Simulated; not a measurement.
# B3PPd: one candidate structure, part 2 of 3

Where does B3PPd go from the start given, cubic perovskite type (Pm-3m, No. 221)?

DFT PBE, scalar-relativistic, plane waves, PAW.

## Step 3: Coarse relaxation

input.yaml reads:

```yaml
crystal:
  lattice:
    - [3.6405911246, 0.0, 0.0]
    - [0.0, 3.6405911246, 0.0]
    - [0.0, 0.0, 3.6405911246]
  atoms:
    - { symbol: B, position: [0.0, 0.5, 0.5] }
    - { symbol: B, position: [0.5, 0.0, 0.5] }
    - { symbol: B, position: [0.5, 0.5, 0.0] }
    - { symbol: P, position: [0.0, 0.0, 0.0] }
    - { symbol: Pd, position: [0.5, 0.5, 0.5] }
basis:
  ecutwfc: 420
kpoints:
  mp_grid: { grid: [6, 6, 6] }
hamiltonian:
  xc: pbe
scf:
  occupations: { method: gaussian, width: 0.1 }
  lower_state_search: "off"
output:
  forces: true
  stress: true
  eigenvalues: true
relax:
  adjacent_minimum: "off"
  f_tol: 0.04
  max_steps: 70
  cell: { stress_tol: 0.4 }
```

The run is started by

```sh
$ dft run input.yaml --threads 1 --pin off --max-ram 2560MiB --backend cpu --events-out ev --progress --plain --runs-dir out
```

Output:

```text
Warning: RAYON_NUM_THREADS=1 ignored (pool sized by the plan → 1); use --threads N
Engine: dft, aarch64-unknown-linux-gnu
Pseudopotentials: kind: paw
Pseudopotential: B, paw, valence charge 3, recommended cutoff 420 eV (normal), B.paw
Pseudopotential: P, paw, valence charge 5, recommended cutoff 420 eV (normal), P.paw
Pseudopotential: Pd, paw, valence charge 18, recommended cutoff 420 eV (normal), Pd.paw
Functional definition: PBE
  parameter kappa = 0.804
  parameter beta = 0.06672455060314922
  exchange = pbe_x(kappa = kappa, mu = beta*pi^2/3)
  correlation = pbe_c(beta = beta)
Crystal: 5 atoms, lattice volume = 48.252 Å³
Basis set: ecut = 420 eV, 949 PW (Γ), exchange–correlation on 50×50×50 points (8 copies of the dense FFT grid, shifted against one another)
Bands: 21, of which v1, the nominal top of the filled ones, is band 16 counted from 1 (15 counted from 0)
Symmetry: 48 space group operations
Space group: Pm-3m (ITA 221), of the structure as read, at distance tolerance 3.6e-5 Å
k-points: 20 of 216
Non-local potential: B, projectors of the file, l = 0: 2, l = 1: 2, l = 2: 1
Non-local potential: P, projectors of the file, l = 0: 2, l = 1: 2, l = 2: 2
Non-local potential: Pd, projectors of the file, l = 0: 2, l = 1: 2, l = 2: 2, l = 3: 1
PAW form: soft (Blöchl's): semilocal exchange-correlation on the pseudo side does not see the compensation charge
PAW one-centre angular grid: B, 110 points (default); XC on 64 Gauss nodes
PAW one-centre angular grid: P, 110 points (default); XC on 64 Gauss nodes
PAW one-centre angular grid: Pd, 590 points (default); XC on 64 Gauss nodes
Initial density: superposition of atomic densities (neutral atoms: chi_scale 0, normalization atom), corrected by the library's trained network
Initial wavefunctions: pseudopotential atomic-orbital guess
Functional: x = pbe(κ = 0.804, μ = 0.2195149727645171), c = pbe(β = 0.06672455060314922)
SCF iter   1: F=—  HF=-8184.028517 eV  |F-HF|=—  |Δ(HF+E_count)|=         —  Δρ=1.88e-2  dr2=3.15e-1  ethr=1.77e-3  ⟨swp⟩=5.0  Hψ=1994  notcnv=0
preconditioner: auto → Kerker (q_TF=auto, 2.548 Å⁻¹)  [metal: Δε(μ)=0.079 eV  Ē_g=9.508 eV  σ=0.100 eV  W_gap=0.42  n_scr=18 (ndim 8)  ℏωp=26.2 eV  f_vac=0.000  D(μ)=3.11/eV (n_scr^D=26)]
SCF iter   2: F=—  HF=-8183.965747 eV  |F-HF|=—  |Δ(HF+E_count)|=   6.28e-2  Δρ=6.54e-3  dr2=2.87e-2  ethr=9.85e-4  ⟨swp⟩=2.2  Hψ=717  notcnv=0  defer=8
SCF iter   3: F=—  HF=-8183.959780 eV  |F-HF|=—  |Δ(HF+E_count)|=   5.97e-3  Δρ=3.38e-3  dr2=6.89e-3  ethr=8.97e-5  ⟨swp⟩=1.6  Hψ=468  notcnv=0  defer=8
SCF iter   4: F=—  HF=-8183.957877 eV  |F-HF|=—  |Δ(HF+E_count)|=   1.90e-3  Δρ=6.65e-4  dr2=1.62e-4  ethr=2.15e-5  ⟨swp⟩=2.3  Hψ=645  notcnv=0  defer=8
SCF iter   5: F=—  HF=-8183.957865 eV  |F-HF|=—  |Δ(HF+E_count)|=   1.24e-5  Δρ=1.65e-4  dr2=1.11e-5  ethr=5.08e-7  ⟨swp⟩=2.4  Hψ=748  notcnv=0  defer=8
SCF iter   6: F=—  HF=-8183.957905 eV  |F-HF|=—  |Δ(HF+E_count)|=   4.03e-5  Δρ=2.92e-5  dr2=3.58e-7  ethr=3.48e-8  ⟨swp⟩=2.0  Hψ=647  notcnv=0  defer=8
SCF iter   7: F=-8183.957905 eV  HF=-8183.957905 eV  |F-HF|=8.84e-9  |Δ(HF+E_count)|=   6.37e-8  Δρ=7.11e-6  dr2=1.88e-8  ethr=3.13e-10  ⟨swp⟩=5.9  Hψ=1718  notcnv=0
SCF 1 converged in 7 iterations: F = -8183.957905 eV  dr2 = 1.88e-8
relax step   1: F+E_penalty+E_count = -8183.95790537 eV  Δ(F+E_penalty+E_count) = +0.000e0 eV  max|allowed force component| = 1.406e-28 eV/Å  Δτ_max = 0.0000 Å  P = +86.707 GPa  Ω = 48.252 Å³  (7 SCF iters, dr2 threshold 1.00e-7 eV, accepted)
Crystal: 5 atoms, lattice volume = 55.659 Å³
Basis set: ecut = 420 eV, 1045 PW (Γ), exchange–correlation on 50×50×50 points (8 copies of the dense FFT grid, shifted against one another)
Initial density: handed on by an earlier stage of this run
Initial wavefunctions: those handed on with the density
iter 1 solved again at ethr=1.02e-3 eV; its pass at ethr=3.10e-3 eV (dr2=3.26e-1 eV) is discarded
SCF iter   1: F=—  HF=-8186.832632 eV  |F-HF|=—  |Δ(HF+E_count)|=         —  Δρ=2.10e-2  dr2=3.30e-1  ethr=1.02e-3  ⟨swp⟩=1.0  Hψ=2704  notcnv=0
preconditioner: auto → Kerker (q_TF=auto, 2.488 Å⁻¹)  [metal: Δε(μ)=0.088 eV  Ē_g=8.672 eV  σ=0.100 eV  W_gap=0.41  n_scr=18 (ndim 8)  ℏωp=24.4 eV  f_vac=0.000  D(μ)=4.86/eV (n_scr^D=56)]
SCF iter   2: F=—  HF=-8186.755122 eV  |F-HF|=—  |Δ(HF+E_count)|=   7.75e-2  Δρ=1.06e-2  dr2=3.51e-2  ethr=1.02e-3  ⟨swp⟩=2.0  Hψ=728  notcnv=0
SCF iter   3: F=—  HF=-8186.745805 eV  |F-HF|=—  |Δ(HF+E_count)|=   9.32e-3  Δρ=3.83e-3  dr2=7.25e-3  ethr=1.10e-4  ⟨swp⟩=2.0  Hψ=824  notcnv=0
SCF iter   4: F=—  HF=-8186.743810 eV  |F-HF|=—  |Δ(HF+E_count)|=   1.99e-3  Δρ=5.57e-4  dr2=1.10e-4  ethr=2.27e-5  ⟨swp⟩=2.5  Hψ=697  notcnv=0
SCF iter   5: F=—  HF=-8186.743817 eV  |F-HF|=—  |Δ(HF+E_count)|=   6.62e-6  Δρ=1.20e-4  dr2=5.19e-6  ethr=3.44e-7  ⟨swp⟩=2.5  Hψ=730  notcnv=0
SCF iter   6: F=-8186.743818 eV  HF=-8186.743818 eV  |F-HF|=6.12e-8  |Δ(HF+E_count)|=   1.08e-6  Δρ=2.43e-5  dr2=2.58e-7  ethr=1.56e-9  ⟨swp⟩=6.0  Hψ=1878  notcnv=0
SCF 2 converged in 6 iterations: F = -8186.743818 eV  dr2 = 2.58e-7
relax step   2: F+E_penalty+E_count = -8186.74381781 eV  Δ(F+E_penalty+E_count) = -2.786e0 eV  max|allowed force component| = 2.693e-29 eV/Å  Δτ_max = 0.0000 Å  P = +38.695 GPa  Ω = 55.659 Å³  energy of the carried Pulay correction = -7.749e-3 eV  (6 SCF iters, dr2 threshold 5.00e-7 eV, accepted)
Crystal: 5 atoms, lattice volume = 63.482 Å³
Basis set: ecut = 420 eV, 1237 PW (Γ), exchange–correlation on 50×50×50 points (8 copies of the dense FFT grid, shifted against one another)
iter 1 solved again at ethr=1.21e-3 eV; its pass at ethr=3.10e-3 eV (dr2=3.87e-1 eV) is discarded
SCF iter   1: F=—  HF=-8187.973055 eV  |F-HF|=—  |Δ(HF+E_count)|=         —  Δρ=2.07e-2  dr2=3.96e-1  ethr=1.21e-3  ⟨swp⟩=1.0  Hψ=2622  notcnv=0
preconditioner: auto → Kerker (q_TF=auto, 2.434 Å⁻¹)  [metal: Δε(μ)=0.015 eV  Ē_g=7.924 eV  σ=0.100 eV  W_gap=0.09  n_scr=18 (ndim 8)  ℏωp=22.8 eV  f_vac=0.000  D(μ)=5.54/eV (n_scr^D=80)]
SCF iter   2: F=—  HF=-8187.884056 eV  |F-HF|=—  |Δ(HF+E_count)|=   8.90e-2  Δρ=9.47e-3  dr2=3.02e-2  ethr=1.21e-3  ⟨swp⟩=2.0  Hψ=727  notcnv=0
SCF iter   3: F=—  HF=-8187.876578 eV  |F-HF|=—  |Δ(HF+E_count)|=   7.48e-3  Δρ=3.91e-3  dr2=7.55e-3  ethr=9.43e-5  ⟨swp⟩=2.0  Hψ=837  notcnv=0
SCF iter   4: F=—  HF=-8187.874452 eV  |F-HF|=—  |Δ(HF+E_count)|=   2.13e-3  Δρ=6.18e-4  dr2=1.32e-4  ethr=2.36e-5  ⟨swp⟩=2.7  Hψ=751  notcnv=0
SCF iter   5: F=—  HF=-8187.874413 eV  |F-HF|=—  |Δ(HF+E_count)|=   3.87e-5  Δρ=1.10e-4  dr2=4.25e-6  ethr=4.14e-7  ⟨swp⟩=2.2  Hψ=739  notcnv=0
SCF iter   6: F=-8187.874415 eV  HF=-8187.874415 eV  |F-HF|=6.21e-8  |Δ(HF+E_count)|=   1.18e-6  Δρ=2.14e-5  dr2=2.59e-7  ethr=1.56e-9  ⟨swp⟩=6.5  Hψ=1903  notcnv=0
SCF 3 converged in 6 iterations: F = -8187.874415 eV  dr2 = 2.59e-7
relax step   3: F+E_penalty+E_count = -8187.87441460 eV  Δ(F+E_penalty+E_count) = -1.131e0 eV  max|allowed force component| = 7.672e-30 eV/Å  Δτ_max = 0.0000 Å  P = +10.525 GPa  Ω = 63.482 Å³  energy of the carried Pulay correction = -1.483e-2 eV  (6 SCF iters, dr2 threshold 5.00e-7 eV, accepted)
Crystal: 5 atoms, lattice volume = 66.994 Å³
Basis set: ecut = 420 eV, 1357 PW (Γ), exchange–correlation on 50×50×50 points (8 copies of the dense FFT grid, shifted against one another)
iter 1 solved again at ethr=2.26e-4 eV; its pass at ethr=3.10e-3 eV (dr2=7.23e-2 eV) is discarded
SCF iter   1: F=—  HF=-8188.020848 eV  |F-HF|=—  |Δ(HF+E_count)|=         —  Δρ=8.74e-3  dr2=7.37e-2  ethr=2.26e-4  ⟨swp⟩=1.2  Hψ=2630  notcnv=0
preconditioner: auto → Kerker (q_TF=auto, 2.412 Å⁻¹)  [metal: Δε(μ)=0.039 eV  Ē_g=7.526 eV  σ=0.100 eV  W_gap=0.21  n_scr=18 (ndim 8)  ℏωp=22.2 eV  f_vac=0.000  D(μ)=4.67/eV (n_scr^D=56)]
SCF iter   2: F=—  HF=-8188.005295 eV  |F-HF|=—  |Δ(HF+E_count)|=   1.56e-2  Δρ=3.86e-3  dr2=4.80e-3  ethr=2.26e-4  ⟨swp⟩=2.1  Hψ=684  notcnv=0
SCF iter   3: F=—  HF=-8188.004195 eV  |F-HF|=—  |Δ(HF+E_count)|=   1.10e-3  Δρ=1.67e-3  dr2=1.27e-3  ethr=1.50e-5  ⟨swp⟩=2.6  Hψ=724  notcnv=0
SCF iter   4: F=—  HF=-8188.003838 eV  |F-HF|=—  |Δ(HF+E_count)|=   3.57e-4  Δρ=2.20e-4  dr2=1.63e-5  ethr=3.97e-6  ⟨swp⟩=2.5  Hψ=710  notcnv=0
SCF iter   5: F=—  HF=-8188.003767 eV  |F-HF|=—  |Δ(HF+E_count)|=   7.13e-5  Δρ=4.31e-5  dr2=6.09e-7  ethr=5.10e-8  ⟨swp⟩=2.2  Hψ=732  notcnv=0
SCF iter   6: F=-8188.003767 eV  HF=-8188.003767 eV  |F-HF|=2.41e-8  |Δ(HF+E_count)|=   3.48e-7  Δρ=8.37e-6  dr2=3.62e-8  ethr=1.56e-9  ⟨swp⟩=6.0  Hψ=1791  notcnv=0
SCF 4 converged in 6 iterations: F = -8188.003767 eV  dr2 = 3.62e-8
relax step   4: F+E_penalty+E_count = -8188.00376733 eV  Δ(F+E_penalty+E_count) = -1.294e-1 eV  max|allowed force component| = 7.983e-29 eV/Å  Δτ_max = 0.0000 Å  P = +1.818 GPa  Ω = 66.994 Å³  energy of the carried Pulay correction = -1.770e-2 eV  (6 SCF iters, dr2 threshold 5.00e-7 eV, accepted)
Crystal: 5 atoms, lattice volume = 67.850 Å³
iter 1 solved again at ethr=1.21e-5 eV; its pass at ethr=3.10e-3 eV (dr2=3.87e-3 eV) is discarded
SCF iter   1: F=—  HF=-8188.008786 eV  |F-HF|=—  |Δ(HF+E_count)|=         —  Δρ=2.06e-3  dr2=4.12e-3  ethr=1.21e-5  ⟨swp⟩=1.2  Hψ=2383  notcnv=0
preconditioner: auto → Kerker (q_TF=auto, 2.407 Å⁻¹)  [metal: Δε(μ)=0.054 eV  Ē_g=7.400 eV  σ=0.100 eV  W_gap=0.29  n_scr=18 (ndim 8)  ℏωp=22.1 eV  f_vac=0.000  D(μ)=4.43/eV (n_scr^D=32)]
SCF iter   2: F=—  HF=-8188.007941 eV  |F-HF|=—  |Δ(HF+E_count)|=   8.46e-4  Δρ=9.03e-4  dr2=2.56e-4  ethr=1.21e-5  ⟨swp⟩=2.0  Hψ=584  notcnv=0
SCF iter   3: F=—  HF=-8188.007804 eV  |F-HF|=—  |Δ(HF+E_count)|=   1.36e-4  Δρ=3.94e-4  dr2=6.84e-5  ethr=8.01e-7  ⟨swp⟩=2.6  Hψ=715  notcnv=0
SCF iter   4: F=—  HF=-8188.007786 eV  |F-HF|=—  |Δ(HF+E_count)|=   1.85e-5  Δρ=4.75e-5  dr2=7.61e-7  ethr=2.14e-7  ⟨swp⟩=2.5  Hψ=701  notcnv=0
SCF iter   5: F=-8188.007786 eV  HF=-8188.007786 eV  |F-HF|=1.95e-8  |Δ(HF+E_count)|=   7.75e-8  Δρ=1.10e-5  dr2=5.31e-8  ethr=1.56e-9  ⟨swp⟩=6.2  Hψ=1843  notcnv=0
SCF 5 converged in 5 iterations: F = -8188.007786 eV  dr2 = 5.31e-8
relax step   5: F+E_penalty+E_count = -8188.00778602 eV  Δ(F+E_penalty+E_count) = -4.019e-3 eV  max|allowed force component| = 3.303e-29 eV/Å  Δτ_max = 0.0000 Å  P = -0.046 GPa  Ω = 67.850 Å³  energy of the carried Pulay correction = -1.838e-2 eV  (5 SCF iters, dr2 threshold 5.00e-7 eV, accepted)
Basis set: ecut = 420 eV, 1357 PW (Γ), exchange–correlation on 60×60×60 points (8 copies of the dense FFT grid, shifted against one another)
Initial wavefunctions: pseudopotential atomic-orbital guess (no wavefunctions were taken with the density)
iter 1 solved again at ethr=1.46e-6 eV; its pass at ethr=3.10e-3 eV (dr2=4.67e-4 eV) is discarded
SCF iter   1: F=—  HF=-8188.099804 eV  |F-HF|=—  |Δ(HF+E_count)|=         —  Δρ=1.83e-3  dr2=5.60e-4  ethr=1.46e-6  ⟨swp⟩=2.6  Hψ=2924  notcnv=0
preconditioner: auto → Kerker (q_TF=auto, 2.407 Å⁻¹)  [metal: Δε(μ)=0.051 eV  Ē_g=7.379 eV  σ=0.100 eV  W_gap=0.28  n_scr=18 (ndim 8)  ℏωp=22.1 eV  f_vac=0.000  D(μ)=4.46/eV (n_scr^D=56)]
SCF iter   2: F=—  HF=-8188.100369 eV  |F-HF|=—  |Δ(HF+E_count)|=   5.65e-4  Δρ=8.83e-4  dr2=2.00e-4  ethr=1.46e-6  ⟨swp⟩=2.1  Hψ=725  notcnv=0
SCF iter   3: F=—  HF=-8188.100570 eV  |F-HF|=—  |Δ(HF+E_count)|=   2.02e-4  Δρ=3.98e-4  dr2=1.80e-5  ethr=6.25e-7  ⟨swp⟩=2.5  Hψ=614  notcnv=0
SCF iter   4: F=—  HF=-8188.100655 eV  |F-HF|=—  |Δ(HF+E_count)|=   8.51e-5  Δρ=4.18e-5  dr2=3.82e-7  ethr=5.62e-8  ⟨swp⟩=2.0  Hψ=741  notcnv=0
SCF iter   5: F=—  HF=-8188.100656 eV  |F-HF|=—  |Δ(HF+E_count)|=   9.45e-7  Δρ=1.08e-5  dr2=7.75e-8  ethr=1.20e-9  ⟨swp⟩=2.5  Hψ=672  notcnv=0
SCF iter   6: F=-8188.100656 eV  HF=-8188.100656 eV  |F-HF|=8.76e-10  |Δ(HF+E_count)|=   8.47e-9  Δρ=1.68e-6  dr2=1.95e-9  ethr=1.00e-11  ⟨swp⟩=5.5  Hψ=2274  notcnv=0
SCF 6 converged in 6 iterations: F = -8188.100656 eV  dr2 = 1.95e-9
relax step   6: F+E_penalty+E_count = -8188.10065635 eV  Δ(F+E_penalty+E_count) = -9.287e-2 eV  max|allowed force component| = 4.036e-29 eV/Å  Δτ_max = 0.0000 Å  P = +1.816 GPa  Ω = 67.850 Å³  stress off target by 1.82e0 GPa  SCF on the basis re-selected at this cell (its energy is not comparable with the rows above)  (6 SCF iters)
basis re-selected at this cell: Δ(F+E_penalty+E_count) = -9.287e-2 eV, ΔP = +1.862 GPa vs the last step (what re-selecting the basis moved, of the pressure what is left beyond the Pulay correction that the steps carried, after the strain that the cell walked since its last selection, with what the two solves' SCF thresholds leave and, on support functions, any second-order correction that the steps lacked; it is no measure of the basis error at this ecutwfc). The dense FFT grid was sized anew with the basis: this SCF ran on 30×30×30 points, the steps before it on 25×25×25, so part of this shift can come from that change (see relax.cell in the input reference). This SCF's stress stands 1.82e0 GPa from its target on what of the cell is left free (relax.cell.stress_tol is 4.00e-1 GPa) and its largest allowed force component is 4.04e-29 eV/Å (relax.f_tol is 4.00e-2 eV/Å): not within both, so this SCF does not close the relaxation
Crystal: 5 atoms, lattice volume = 68.698 Å³
iter 1 solved again at ethr=1.20e-5 eV; its pass at ethr=3.10e-3 eV (dr2=3.82e-3 eV) is discarded
SCF iter   1: F=—  HF=-8188.106279 eV  |F-HF|=—  |Δ(HF+E_count)|=         —  Δρ=2.03e-3  dr2=4.12e-3  ethr=1.20e-5  ⟨swp⟩=1.4  Hψ=2380  notcnv=0
preconditioner: auto → Kerker (q_TF=auto, 2.402 Å⁻¹)  [metal: Δε(μ)=0.059 eV  Ē_g=7.334 eV  σ=0.100 eV  W_gap=0.31  n_scr=18 (ndim 8)  ℏωp=21.9 eV  f_vac=0.000  D(μ)=4.35/eV (n_scr^D=32)]
SCF iter   2: F=—  HF=-8188.105458 eV  |F-HF|=—  |Δ(HF+E_count)|=   8.21e-4  Δρ=8.79e-4  dr2=2.55e-4  ethr=1.20e-5  ⟨swp⟩=2.1  Hψ=607  notcnv=0
SCF iter   3: F=—  HF=-8188.105445 eV  |F-HF|=—  |Δ(HF+E_count)|=   1.28e-5  Δρ=3.80e-4  dr2=6.26e-5  ethr=7.96e-7  ⟨swp⟩=2.5  Hψ=703  notcnv=0
SCF iter   4: F=—  HF=-8188.105434 eV  |F-HF|=—  |Δ(HF+E_count)|=   1.08e-5  Δρ=1.77e-4  dr2=1.45e-5  ethr=1.96e-7  ⟨swp⟩=1.8  Hψ=615  notcnv=0
SCF iter   5: F=—  HF=-8188.105431 eV  |F-HF|=—  |Δ(HF+E_count)|=   3.43e-6  Δρ=3.90e-5  dr2=6.44e-7  ethr=4.54e-8  ⟨swp⟩=2.5  Hψ=727  notcnv=0
SCF iter   6: F=-8188.105431 eV  HF=-8188.105431 eV  |F-HF|=5.28e-11  |Δ(HF+E_count)|=   1.12e-7  Δρ=4.87e-6  dr2=1.30e-8  ethr=1.56e-9  ⟨swp⟩=5.7  Hψ=1858  notcnv=0
SCF 7 converged in 6 iterations: F = -8188.105431 eV  dr2 = 1.30e-8
relax step   7: F+E_penalty+E_count = -8188.10543083 eV  Δ(F+E_penalty+E_count) = -4.774e-3 eV  max|allowed force component| = 3.432e-30 eV/Å  Δτ_max = 0.0000 Å  P = +0.255 GPa  Ω = 68.698 Å³  energy of the carried Pulay correction = -6.637e-4 eV  (6 SCF iters, dr2 threshold 5.00e-7 eV, accepted)
iter 1 solved again at ethr=5.36e-8 eV; its pass at ethr=3.10e-3 eV (dr2=1.72e-5 eV) is discarded
SCF iter   1: F=—  HF=-8188.106071 eV  |F-HF|=—  |Δ(HF+E_count)|=         —  Δρ=1.05e-4  dr2=2.29e-7  ethr=5.36e-8  ⟨swp⟩=3.4  Hψ=3221  notcnv=0
preconditioner: auto → Kerker (q_TF=auto, 2.402 Å⁻¹)  [metal: Δε(μ)=0.057 eV  Ē_g=7.316 eV  σ=0.100 eV  W_gap=0.30  n_scr=18 (ndim 8)  ℏωp=21.9 eV  f_vac=0.000  D(μ)=4.33/eV (n_scr^D=32)]
SCF iter   2: F=—  HF=-8188.106139 eV  |F-HF|=—  |Δ(HF+E_count)|=   6.72e-5  Δρ=5.36e-5  dr2=6.80e-8  ethr=7.17e-10  ⟨swp⟩=2.6  Hψ=705  notcnv=0
SCF iter   3: F=—  HF=-8188.106150 eV  |F-HF|=—  |Δ(HF+E_count)|=   1.14e-5  Δρ=5.40e-6  dr2=1.73e-8  ethr=2.12e-10  ⟨swp⟩=2.1  Hψ=644  notcnv=0
SCF iter   4: F=-8188.106150 eV  HF=-8188.106150 eV  |F-HF|=3.88e-10  |Δ(HF+E_count)|=   2.33e-8  Δρ=8.18e-7  dr2=3.64e-10  ethr=1.00e-11  ⟨swp⟩=4.6  Hψ=2098  notcnv=0
SCF 8 converged in 4 iterations: F = -8188.106150 eV  dr2 = 3.64e-10
relax step   8: F+E_penalty+E_count = -8188.10615010 eV  Δ(F+E_penalty+E_count) = -7.193e-4 eV  max|allowed force component| = 1.537e-29 eV/Å  Δτ_max = 0.0000 Å  P = +0.250 GPa  Ω = 68.698 Å³  stress off target by 2.50e-1 GPa  SCF on the basis re-selected at this cell (its energy is not comparable with the rows above)  (4 SCF iters)
basis re-selected at this cell: Δ(F+E_penalty+E_count) = -7.193e-4 eV, ΔP = -0.006 GPa vs the last step (what re-selecting the basis moved, of the pressure what is left beyond the Pulay correction that the steps carried, after the strain that the cell walked since its last selection, with what the two solves' SCF thresholds leave and, on support functions, any second-order correction that the steps lacked; it is no measure of the basis error at this ecutwfc). This SCF's stress stands 2.50e-1 GPa from its target on what of the cell is left free (relax.cell.stress_tol is 4.00e-1 GPa) and its largest allowed force component is 1.54e-29 eV/Å (relax.f_tol is 4.00e-2 eV/Å): within both
SCF converged after 4 iterations
Free energy (F): -8188.106150 eV
Harris-Foulkes:  -8188.106150 eV  (|F-HF|=3.88e-10)
Internal energy: -8188.084515 eV  (E = F + TS)
E sigma→0 (E₀):  -8188.095332 eV
Entropy (-TS):   -0.021635 eV (-4.327 meV/atom)
Fermi energy:    9.099445 eV
--- Per-component energies (eV) ---
  E_band       = -321.453576
  E_kinetic    = 696.075742
  E_local      = -3353.176607  (includes V_loc(G=0)·N_el)
  E_nonlocal   = 287.999384
  E_hartree    = 1381.813046
  E_xc         = -317.671731
  E_vxc        = -375.350518  (∫ρ·V_xc dr)
  E_paw        = -4551.842020  (= ΣΔE_a)
  E_vpaw       = -340.628326  (= ΣTr[D̂ρ^β])
  E_aug_tail   = 0.000188  (compensation charges beyond the density's cutoff)
  E_ewald      = -2331.282516
  E_smearing   = -0.021635  (= −TS)
  E_closure    = 0.000000  (closes the sum)
  Σ components = -8188.106150   (vs F -8188.106150, Δ=0.00e0)
--- Forces (eV/Å), atoms counted from 1 ---
  atom   1  B      0.00000000    -0.00000000     0.00000000
  atom   2  B      0.00000000     0.00000000     0.00000000
  atom   3  B      0.00000000     0.00000000    -0.00000000
  atom   4  P      0.00000000     0.00000000     0.00000000
  atom   5  Pd     0.00000000    -0.00000000    -0.00000000
  max |Σ_I F_I| component: 1.78e-29 eV/Å
--- Stress (GPa, compression-positive) ---
        0.249539      -0.000000      -0.000000
       -0.000000       0.249539      -0.000000
       -0.000000      -0.000000       0.249539
  P = ⅓ Tr σ = 0.2495 GPa (2.495 kbar)
--- Band table (eV; the first three rows and the last of 20) ---
  k-point 0: bands = ["-77.5785", "-43.2893", "-43.2893", "-43.2893", "-2.8948", "1.2264", "1.2264", "2.8424", "4.4758", "4.4758", "4.4758", "5.4441", "5.4441", "5.4441", "9.9143", "9.9143", "10.3960", "10.3960", "10.3960", "11.2015", "11.2015"]
  k-point 1: bands = ["-77.5785", "-43.2893", "-43.2893", "-43.2890", "-2.6842", "1.1597", "1.2548", "2.3865", "4.1849", "4.1849", "4.4825", "5.4053", "5.8866", "5.8866", "9.4246", "9.8147", "10.0899", "10.0899", "10.9999", "11.1292", "11.2879"]
  k-point 2: bands = ["-77.5785", "-43.2892", "-43.2892", "-43.2885", "-2.0849", "0.3491", "1.3132", "2.3288", "3.8346", "3.8346", "4.4959", "4.8844", "6.7128", "6.7128", "9.1649", "9.1649", "9.2784", "9.5549", "10.7469", "11.6360", "11.7038"]
  k-point 19: bands = ["-77.5786", "-43.2879", "-43.2879", "-43.2879", "0.0545", "2.4657", "2.4657", "2.4798", "2.4798", "2.4798", "3.2892", "3.2892", "3.2892", "3.6896", "7.0962", "7.0962", "7.0962", "13.7400", "13.7400", "13.7400", "14.5067"]
--- Relaxed structure (6 steps of the walk, 6 accepted, 2 SCFs on fresh bases) ---
  F+E_penalty+E_count = -8188.10615010 eV   max|allowed force component| = 1.537e-29 eV/Å   (the final SCF, on the basis selected at the relaxed cell)
  cell:  # Å, volume = 68.6984 Å³
    - [4.095580360115936, 3.2349604534629344e-34, -1.8617322795743275e-33]
    - [8.370773638495563e-34, 4.095580360115936, 2.5679065925163143e-34]
    - [-1.3481509610710651e-33, 5.135813185032629e-34, 4.095580360115936]
  atoms:
    - { symbol: B, position: [-9.120010634018541e-36, 0.5, 0.5] }
    - { symbol: B, position: [0.5, 1.5429625242053512e-36, 0.5] }
    - { symbol: B, position: [0.5, 0.5, -2.2536752035497394e-47] }
    - { symbol: P, position: [1.147578377434063e-35, -1.7633857418520328e-36, 2.1550927983379828e-47] }
    - { symbol: Pd, position: [0.5, 0.5, 0.5] }
```

It took 13 s on 1 thread of Arm Neoverse V2, shared host; peak memory 0.34 GiB.

Step by step:

| step | energy from step 1 (eV/cell) | largest force component (eV/Å) | pressure (GPa) | volume (Å³) |
| --- | --- | --- | --- | --- |
| 1 | 0.0000 | 0.0000 | 86.71 | 48.25 |
| 2 | -2.7859 | 0.0000 | 38.70 | 55.66 |
| 3 | -3.9165 | 0.0000 | 10.52 | 63.48 |
| 4 | -4.0459 | 0.0000 | 1.82 | 66.99 |
| 5 | -4.0499 | 0.0000 | -0.05 | 67.85 |
| 6 | -4.1428 | 0.0000 | 1.82 | 67.85 |
| 7 | -4.1475 | 0.0000 | 0.26 | 68.70 |
| 8 | -4.1482 | 0.0000 | 0.25 | 68.70 |

Step 1 is the start. Steps 6, 8 each repeat the geometry before them on a plane-wave basis chosen anew, so the energy can jump there without any move.

|  | before | after | change |
| --- | --- | --- | --- |
| a (Å) | 3.641 | 4.096 | +12.5 % |
| b (Å) | 3.641 | 4.096 | +12.5 % |
| c (Å) | 3.641 | 4.096 | +12.5 % |
| volume (Å³/atom) | 9.65 | 13.74 | +42.4 % |
| shortest distance (Å) | 1.820 | 2.048 | +12.5 % |
| space group (0.01 Å) | Pm-3m | Pm-3m | same |

Forces and stress were held to the start's 48 operations: a distortion of lower symmetry was not tested.

[end of part 2 of 3]
